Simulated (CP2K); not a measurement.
# C2H4NOSi (SMILES C[SiH]N=C=O) at GFN2-xTB

Aim: the vertical ionisation energy of C2H4NOSi at GFN2-xTB, from 2 runs. 

The results are computed with CP2K 2026.2.

3 further runs of the same task are left out: 3 set aside as unsound or not needed.

**1. Starting point**

The species is C2H4NOSi (9 atoms), meant as a doublet with charge 0. As SMILES, `C[SiH]N=C=O`. The shape is that of a PBE0-D4/def2-TZVP optimisation. This is one conformer, not always the lowest.

Bond lengths: C1–Si2 1.865 Å, Si2–N3 1.715 Å, N3–C4 1.195 Å, C4–O5 1.166 Å, C1–H6 1.094 Å, C1–H7 1.091 Å, C1–H8 1.092 Å, Si2–H9 1.490 Å. Some angles: C1–Si2–N3 109.4°, Si2–N3–C4 161.1°, N3–C4–O5 178.3°, C1–Si2–H9 111.9°, N3–Si2–H9 107.3°, Si2–C1–H6 110.2°, Si2–C1–H7 111.1°, Si2–C1–H8 110.1°, H6–C1–H7 108.5°, H6–C1–H8 108.5°.

**2. The energy at GFN2-xTB**

molecule.xyz

```xyz
9

C     -0.230800     0.936500     1.233300
Si    -0.019100     0.717300    -0.606900
N      0.147000    -0.951200    -0.966600
C     -0.027700    -2.022300    -1.465700
O     -0.174100    -3.081100    -1.930900
H      0.625000     0.510600     1.765400
H     -1.138100     0.442600     1.585600
H     -0.298200     1.998600     1.479400
H      1.204500     1.402700    -1.110500
```

run.inp

```
&GLOBAL
   PROJECT run
   RUN_TYPE ENERGY
   PRINT_LEVEL MEDIUM
&END GLOBAL

&FORCE_EVAL
   METHOD QS
   &DFT
      CHARGE 0
      MULTIPLICITY 2
      UKS T
      &QS
         METHOD XTB
         EPS_DEFAULT 1.0E-10
         &XTB
            GFN_TYPE TBLITE
            &TBLITE
               METHOD GFN2
            &END TBLITE
            CHECK_ATOMIC_CHARGES F
         &END XTB
      &END QS
      &POISSON
         PERIODIC NONE
         POISSON_SOLVER ANALYTIC
      &END POISSON
      &SCF
         SCF_GUESS ATOMIC
         EPS_SCF 1.0E-07
         MAX_SCF 150
         ADDED_MOS 8
         &DIAGONALIZATION
            ALGORITHM STANDARD
         &END DIAGONALIZATION
         &MIXING
            METHOD DIRECT_P_MIXING
            ALPHA 0.4
         &END MIXING
         &SMEAR ON
            METHOD FERMI_DIRAC
            ELECTRONIC_TEMPERATURE [K] 300
            FIXED_MAGNETIC_MOMENT 1.0
         &END SMEAR
      &END SCF
      &PRINT
         &MOMENTS
            PERIODIC F
            REFERENCE COM
            MAX_MOMENT 1
         &END MOMENTS
         &MO ON
            ENERGIES T
            OCCUPATION_NUMBERS T
            NDIGITS 6
            &EACH
               QS_SCF 0
            &END EACH
            ADD_LAST NUMERIC
         &END MO
         &HIRSHFELD OFF
         &END HIRSHFELD
      &END PRINT
   &END DFT
   &SUBSYS
      &CELL
         ABC [angstrom] 12.3 15.1 13.7
         PERIODIC NONE
      &END CELL
      &TOPOLOGY
         COORD_FILE_NAME molecule.xyz
         COORD_FILE_FORMAT XYZ
         &CENTER_COORDINATES
         &END CENTER_COORDINATES
      &END TOPOLOGY
   &END SUBSYS
&END FORCE_EVAL
```

Run with:

```console
OMP_NUM_THREADS=1 cp2k.psmp -i run.inp -o run.out
```

Output:

```text
CP2K| version string:                                       CP2K version 2026.2
[...]
 GLOBAL| Method name                                                        CP2K
[...]
 GLOBAL| Run type                                                         ENERGY
[...]
                             - Atoms:                                          9
[...]
                             - Spherical basis functions:                     29
[...]
 Number of electrons:                                                         14
[...]
  *** SCF run converged in    20 steps ***
[...]
  Fermi energy:                                                -0.27997217276019
[...]
 TB_DIPOLE| Moment [Debye]         -0.32312235       3.14943399       0.60548489
 TB_DIPOLE| Derivative [a.u.]       0.00000000       0.00000000       0.00000000
[...]
 ENERGY| Total FORCE_EVAL ( QS ) energy [hartree]            -15.024971097659297
[...]
```

It took 0.32 s on 1 thread of Arm Neoverse V1, shared host.

**3. The singlet cation at the same level**

molecule.xyz is that of step 2.

gas.inp

```
&GLOBAL
  PROJECT gas
  RUN_TYPE ENERGY
  PRINT_LEVEL MEDIUM
&END GLOBAL

&FORCE_EVAL
  METHOD QS
  &DFT
    CHARGE 1
    ! Quickstep
    &QS
      METHOD XTB
      EPS_DEFAULT 1.0E-10
      &XTB
        GFN_TYPE TBLITE
        &TBLITE
          METHOD GFN2
        &END TBLITE
        CHECK_ATOMIC_CHARGES F
      &END XTB
    &END QS
    ! no periodic images
    &POISSON
      PERIODIC NONE
      POISSON_SOLVER ANALYTIC
    &END POISSON
    &SCF
      SCF_GUESS ATOMIC
      EPS_SCF 1.0E-07
      MAX_SCF 150
      ADDED_MOS 8
      &DIAGONALIZATION
        ALGORITHM STANDARD
      &END DIAGONALIZATION
      &MIXING
        METHOD DIRECT_P_MIXING
        ALPHA 0.4
      &END MIXING
    &END SCF
    &PRINT
      &MOMENTS
        PERIODIC F
        REFERENCE COM
        MAX_MOMENT 1
      &END MOMENTS
      &MO ON
        ENERGIES T
        OCCUPATION_NUMBERS T
        NDIGITS 6
        &EACH
          QS_SCF 0
        &END EACH
        ADD_LAST NUMERIC
      &END MO
      &HIRSHFELD OFF
      &END HIRSHFELD
    &END PRINT
  &END DFT
  &SUBSYS
    &CELL
      ABC 12.3 15.1 13.7
      PERIODIC NONE
    &END CELL
    &TOPOLOGY
      COORD_FILE_NAME molecule.xyz
      COORD_FILE_FORMAT XYZ
      &CENTER_COORDINATES
      &END CENTER_COORDINATES
    &END TOPOLOGY
  &END SUBSYS
&END FORCE_EVAL
```

Run with:

```console
OMP_NUM_THREADS=1 cp2k.psmp gas.inp > gas.out
```

Output:

```text
CP2K| version string:                                       CP2K version 2026.2
[...]
 GLOBAL| Method name                                                        CP2K
[...]
 GLOBAL| Run type                                                         ENERGY
[...]
                             - Atoms:                                          9
[...]
                             - Spherical basis functions:                     29
[...]
 Number of electrons:                                                         26
[...]
  *** SCF run converged in    26 steps ***
[...]
  Fermi energy:                                                -0.55849246645108
[...]
 TB_DIPOLE| Moment [Debye]          0.33151961       5.98184121       2.55445439
 TB_DIPOLE| Derivative [a.u.]       0.00000000       0.00000000       0.00000000
[...]
 ENERGY| Total FORCE_EVAL ( QS ) energy [hartree]            -14.608872380198969
[...]
```

It took 0.32 s on 1 thread of Arm Neoverse V1, shared host.

**4. What came out**

Level: GFN2-xTB.

| quantity | value |
| --- | --- |
| doublet C2H4NOSi: total energy | -15.02497 Eh |
| doublet C2H4NOSi: dipole moment (from atomic charges alone) | 3.22 D |
| doublet C2H4NOSi: HOMO energy (highest over α and β) | -8.37 eV |
| doublet C2H4NOSi: LUMO energy (lowest over α and β) | -7.79 eV |
| doublet C2H4NOSi: dispersion energy | -13.40 kJ/mol |
| singlet cation: total energy | -14.60887 Eh |
| singlet cation: HOMO energy | -17.17 eV |
| singlet cation: LUMO energy | -14.30 eV |
| singlet cation: HOMO–LUMO gap | 2.87 eV |
| singlet cation: dispersion energy | -11.12 kJ/mol |
| vertical ionisation energy (to the singlet cation) | 11.323 eV |

What this shows: The vertical ionisation energy comes to 11.32 eV (1092 kJ/mol). Only the singlet of the ionised species was computed; a triplet could lie lower. xTB total energies overstate such differences by several eV unless an empirical shift is taken off; none is applied here. The dipole (doublet C2H4NOSi) comes from point charges on the atoms alone, without atomic dipoles, so it is partial.
